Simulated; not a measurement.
# SrRe6: a trial structure relaxed, part 2 of 2

Where does this trial cell of SrRe6 go when cell and atoms are let free?

DFT PBE, scalar-relativistic, plane waves, PAW. Earlier steps stand in the parts before.

### 4 Spin check on a coarse mesh

Input file input.yaml:

```yaml
crystal:
  lattice:
    - [-3.46918255, 3.46918255, 3.46918255]
    - [3.46918255, -3.46918255, 3.46918255]
    - [3.46918255, 3.46918255, -3.46918255]
  atoms:
    - { symbol: Sr, position: [0.0, 0.0, 0.0] }
    - { symbol: Re, position: [0.75, 0.25, 0.5], spin: 1.0 }
    - { symbol: Re, position: [0.25, 0.75, 0.5], spin: 1.0 }
    - { symbol: Re, position: [0.5, 0.25, 0.75], spin: 1.0 }
    - { symbol: Re, position: [0.75, 0.5, 0.25], spin: 1.0 }
    - { symbol: Re, position: [0.5, 0.75, 0.25], spin: 1.0 }
    - { symbol: Re, position: [0.25, 0.5, 0.75], spin: 1.0 }
basis:
  ecutwfc: 420
kpoints:
  mp_grid: { grid: [4, 4, 4] }
hamiltonian:
  xc: pbe
scf:
  occupations: { method: gaussian, width: 0.1 }
  lower_state_search: "off"
output:
  forces: true
  stress: true
  eigenvalues: true
  populations: true
magnetization:
  spin_polarized: true
```

The run is started by

```
> dft run input.yaml --threads 1 --pin off --max-ram 2560MiB --backend cpu --events-out ev --progress --plain --runs-dir out
```

The program printed, shortened:

```text
[...]
SCF converged after 14 iterations
Magnetization: -0.0000 μB (50.0000 up, 50.0000 down)
Absolute magnetization: 0.0000 μB (∫|ρ↑−ρ↓|, with the PAW one-centre terms)
Spin contamination: 0.0000 ħ² per cell (⟨S²⟩ above its minimum at these occupations)
[...]
Free energy (F): -68745.746878 eV
[...]
E sigma→0 (E₀):  -68745.735488 eV
Entropy (-TS):   -0.022780 eV (-3.254 meV/atom)
Fermi energy:    12.989730 eV
[...]
--- Forces (eV/Å), atoms counted from 1 ---
  atom   1  Sr    -0.00000000    -0.00000000    -0.00000000
  atom   2  Re     0.00000000     0.00000000    -0.00000000
  atom   3  Re    -0.00000000    -0.00000000    -0.00000000
  atom   4  Re     0.00000000     0.00000000    -0.00000000
  atom   5  Re     0.00000000    -0.00000000    -0.00000000
  atom   6  Re     0.00000000    -0.00000000     0.00000000
  atom   7  Re    -0.00000000    -0.00000000     0.00000000
[...]
--- Stress (GPa, compression-positive) ---
       -0.020500      -0.000000       0.000000
        0.000000      -0.020500      -0.000000
       -0.000000      -0.000000      -0.020500
  P = ⅓ Tr σ = -0.0205 GPa (-0.205 kbar)
--- Band table (eV; the first three rows and the last of 16) ---
[...]
--- Löwdin populations: 7 sites ---
  site symbol       q [e]    m [muB]
     0     Sr      8.8099    -0.0000
     1     Re     15.0431    -0.0000
     2     Re     15.0431    -0.0000
     3     Re     15.0431    -0.0000
     4     Re     15.0431    -0.0000
     5     Re     15.0431    -0.0000
     6     Re     15.0431    -0.0000
  spilling = 0.009313 (of n_electrons = 100.000000)
```

It took 18 s on 1 thread of Arm Neoverse V1, shared host; peak memory 0.52 GiB.

Per atom:

```tsv
atom	Löwdin electrons
Sr1	8.81
Re2	15.04
Re3	15.04
Re4	15.04
Re5	15.04
Re6	15.04
Re7	15.04
```

The Löwdin counts miss 0.93 of the 100 electrons, which the atomic orbitals do not span, so they are no charges.

The same cell is solved with trial moments on Re. The largest site moment that stays is 0.00 μB and the cell's total 0.00 μB. The workflow keeps spin only above 0.25 μB on a site, so the next run goes without spin.

### 5 Final relaxation

The end of the coarse run is made exact in the group found at a tolerance of 0.06 Å and reduced to its primitive cell.

Input file input.yaml:

```yaml
crystal:
  lattice:
    - [-3.46918255, 3.46918255, 3.46918255]
    - [3.46918255, -3.46918255, 3.46918255]
    - [3.46918255, 3.46918255, -3.46918255]
  atoms:
    - { symbol: Sr, position: [0.0, 0.0, 0.0] }
    - { symbol: Re, position: [0.75, 0.25, 0.5] }
    - { symbol: Re, position: [0.25, 0.75, 0.5] }
    - { symbol: Re, position: [0.5, 0.25, 0.75] }
    - { symbol: Re, position: [0.75, 0.5, 0.25] }
    - { symbol: Re, position: [0.5, 0.75, 0.25] }
    - { symbol: Re, position: [0.25, 0.5, 0.75] }
basis:
  ecutwfc: 420
kpoints:
  mp_grid: { grid: [8, 8, 8] }
hamiltonian:
  xc: pbe
scf:
  occupations: { method: gaussian, width: 0.1 }
output:
  forces: true
  stress: true
  eigenvalues: true
relax:
  adjacent_minimum: "off"
  f_tol: 0.01
  max_steps: 80
  cell: { stress_tol: 0.05 }
```

The run is started by

```
> dft run input.yaml --threads 1 --pin off --max-ram 2560MiB --backend cpu --events-out ev --progress --plain --runs-dir out
```

The program printed, shortened:

```text
Warning: RAYON_NUM_THREADS=1 ignored (pool sized by the plan → 1); use --threads N
[...]
[... 4 set-up lines as earlier in the session ...]
[...]
Crystal: 7 atoms, lattice volume = 167.010 Å³
Basis set: ecut = 420 eV, 3319 PW (Γ), exchange–correlation on 90×90×90 points (8 copies of the dense FFT grid, shifted against one another)
Bands: 60, of which v1, the nominal top of the filled ones, is band 50 counted from 1 (49 counted from 0)
[... 1 set-up line as earlier in the session ...]
Space group: Im-3m (ITA 229), of the structure as read, at distance tolerance 5.5e-5 Å
k-points: 29 of 512
[...]
SCF iter   1: F=—  HF=-68745.742914 eV  |F-HF|=—  |Δ(HF+E_count)|=         —  Δρ=9.71e-3  dr2=1.13e-1  ethr=1.77e-3  ⟨swp⟩=6.6  Hψ=6489  notcnv=0
[...]
        0.000000       0.033915      -0.000000
        0.000000      -0.000000       0.033915
  P = ⅓ Tr σ = 0.0339 GPa (0.339 kbar)
--- Band table (eV; the first three rows and the last of 29) ---
[...]
--- Relaxed structure (1 steps of the walk, 1 accepted, 1 SCFs on fresh bases) ---
  F+E_penalty+E_count = -68745.72215084 eV   max|allowed force component| = 2.478e-17 eV/Å   (the final SCF, on the basis selected at the relaxed cell)
  cell:  # Å, volume = 167.0096 Å³
    - [-3.46918255, 3.46918255, 3.46918255]
    - [3.46918255, -3.46918255, 3.46918255]
    - [3.46918255, 3.46918255, -3.46918255]
  atoms:
    - { symbol: Sr, position: [0.0, 0.0, 0.0] }
    - { symbol: Re, position: [0.75, 0.24999999999999997, 0.49999999999999994] }
    - { symbol: Re, position: [0.24999999999999997, 0.75, 0.49999999999999994] }
    - { symbol: Re, position: [0.5, 0.25000000000000006, 0.75] }
    - { symbol: Re, position: [0.7500000000000002, 0.5000000000000001, 0.25] }
    - { symbol: Re, position: [0.5000000000000001, 0.7500000000000002, 0.25] }
    - { symbol: Re, position: [0.25000000000000006, 0.5, 0.75] }
```

Wall time 36 s (1 thread of Arm Neoverse V1, shared host); peak memory 0.54 GiB.

Step by step:

```csv
step,E - E(step 1) (eV/cell),largest force component (eV/Å),pressure (GPa),volume (Å³)
1,0.0000,0.0000,0.03,167.01
2,0.0000,0.0000,0.03,167.01
```

Step 1 is the start. Step 2 repeats the geometry before it on a plane-wave basis chosen anew for that cell, so its energy need not be comparable with the rows above.

Lengths and angles in the start's conventional setting:

|  | before | after | change |
| --- | --- | --- | --- |
| a (Å) | 6.938 | 6.938 | 0.0 % |
| b (Å) | 6.938 | 6.938 | 0.0 % |
| c (Å) | 6.938 | 6.938 | 0.0 % |
| volume (Å³/atom) | 23.86 | 23.86 | 0.0 % |
| shortest distance (Å) | 2.453 | 2.453 | 0.0 % |
| space group (0.01 Å) | Im-3m | Im-3m | same |

The run keeps the 48 symmetry operations of the start, so it could not have lowered the symmetry.

### 6 The same system, input altered

Changes to input.yaml since step 5:

```diff
@@ -13,2 +13,3 @@
     - { symbol: Re, position: [0.25, 0.5, 0.75] }
+  symmetry: { detect: false }
 basis:
@@ -23,4 +24,4 @@
   forces: true
+  eigenvalues: true
   stress: true
-  eigenvalues: true
 relax:
```

The run is started by

```
> dft run input.yaml --threads 1 --pin off --max-ram 2560MiB --backend cpu --events-out ev --progress --plain --runs-dir out
```

The program printed:

```text
Warning: RAYON_NUM_THREADS=1 ignored (pool sized by the plan → 1); use --threads N
the start keeps a symmetry that the run doesn't impose, so 7 atoms are moved at random by 1.00e-2 Å, to let the relaxation leave a saddle point. relax.escape_saddle: false keeps them in place
[... 9 set-up lines as earlier in the session ...]
Crystal: 7 atoms, lattice volume = 167.010 Å³
Basis set: ecut = 420 eV, 3319 PW (Γ), exchange–correlation on 90×90×90 points (8 copies of the dense FFT grid, shifted against one another)
Bands: 60, of which v1, the nominal top of the filled ones, is band 50 counted from 1 (49 counted from 0)
Symmetry: 1 space group operations
k-points: 260 of 512 (time reversal used)
[... 8 set-up lines as earlier in the session ...]
SCF iter   1: F=—  HF=-68745.740192 eV  |F-HF|=—  |Δ(HF+E_count)|=         —  Δρ=9.72e-3  dr2=1.13e-1  ethr=1.77e-3  ⟨swp⟩=6.6  Hψ=58499  notcnv=0
preconditioner: auto → Kerker (q_TF=auto, 2.505 Å⁻¹)  [metal: Δε(μ)=0.002 eV  Ē_g=6.114 eV  σ=0.100 eV  W_gap=0.01  n_scr=42 (ndim 8)  ℏωp=20.3 eV  f_vac=0.000  D(μ)=4.52/eV (n_scr^D=18)]
SCF iter   2: F=—  HF=-68745.724773 eV  |F-HF|=—  |Δ(HF+E_count)|=   1.54e-2  Δρ=5.33e-3  dr2=3.65e-2  ethr=1.13e-4  ⟨swp⟩=1.8  Hψ=20276  notcnv=0  defer=32
SCF iter   3: F=—  HF=-68745.718989 eV  |F-HF|=—  |Δ(HF+E_count)|=   5.78e-3  Δρ=7.38e-4  dr2=8.89e-4  ethr=3.65e-5  ⟨swp⟩=2.1  Hψ=21276  notcnv=0  defer=32
SCF iter   4: F=—  HF=-68745.719163 eV  |F-HF|=—  |Δ(HF+E_count)|=   1.74e-4  Δρ=2.04e-4  dr2=1.15e-4  ethr=8.89e-7  ⟨swp⟩=2.1  Hψ=20937  notcnv=0  defer=32
SCF iter   5: F=—  HF=-68745.719182 eV  |F-HF|=—  |Δ(HF+E_count)|=   1.91e-5  Δρ=6.53e-5  dr2=1.17e-5  ethr=1.15e-7  ⟨swp⟩=2.0  Hψ=20322  notcnv=0  defer=32
SCF iter   6: F=—  HF=-68745.719442 eV  |F-HF|=—  |Δ(HF+E_count)|=   2.60e-4  Δρ=1.58e-5  dr2=7.81e-7  ethr=1.17e-8  ⟨swp⟩=2.0  Hψ=20558  notcnv=0  defer=34
```

Run time: 3.2 min. Hardware: 1 thread of Arm Neoverse V1, shared host.

### 7 Diagnosis

The clock ran out. It gives no final result.

The size of the job: 7 atoms, 60 bands, 6 SCF cycles over all loops.

Remedy: restart with a longer limit.

### 8 What came out

The summary covers parts 1 to 2. Changes of volume or cell count from the first structure of part 1.

| quantity | value |
| --- | --- |
| symmetry at the end (tolerance 0.05 Å) | space group Im-3m (No. 229) |
| conventional cell | a = 6.938 Å, b = 6.938 Å, c = 6.938 Å, α = 90.00°, β = 90.00°, γ = 90.00° |
| volume | 23.86 Å³/atom |
| energy over the elements | +1.00 eV/atom |
| gap on the mesh | none (metal) |

In words: The space group Im-3m (No. 229) is kept, and the volume per atom shrinks by 46.4 % from the first guess. With a positive formation energy it can't be a ground state. No finished test with a distortion of lower symmetry is shown, so the end may be a saddle point. The runs treat Re without spin-orbit coupling. Other magnetic orders were not searched.
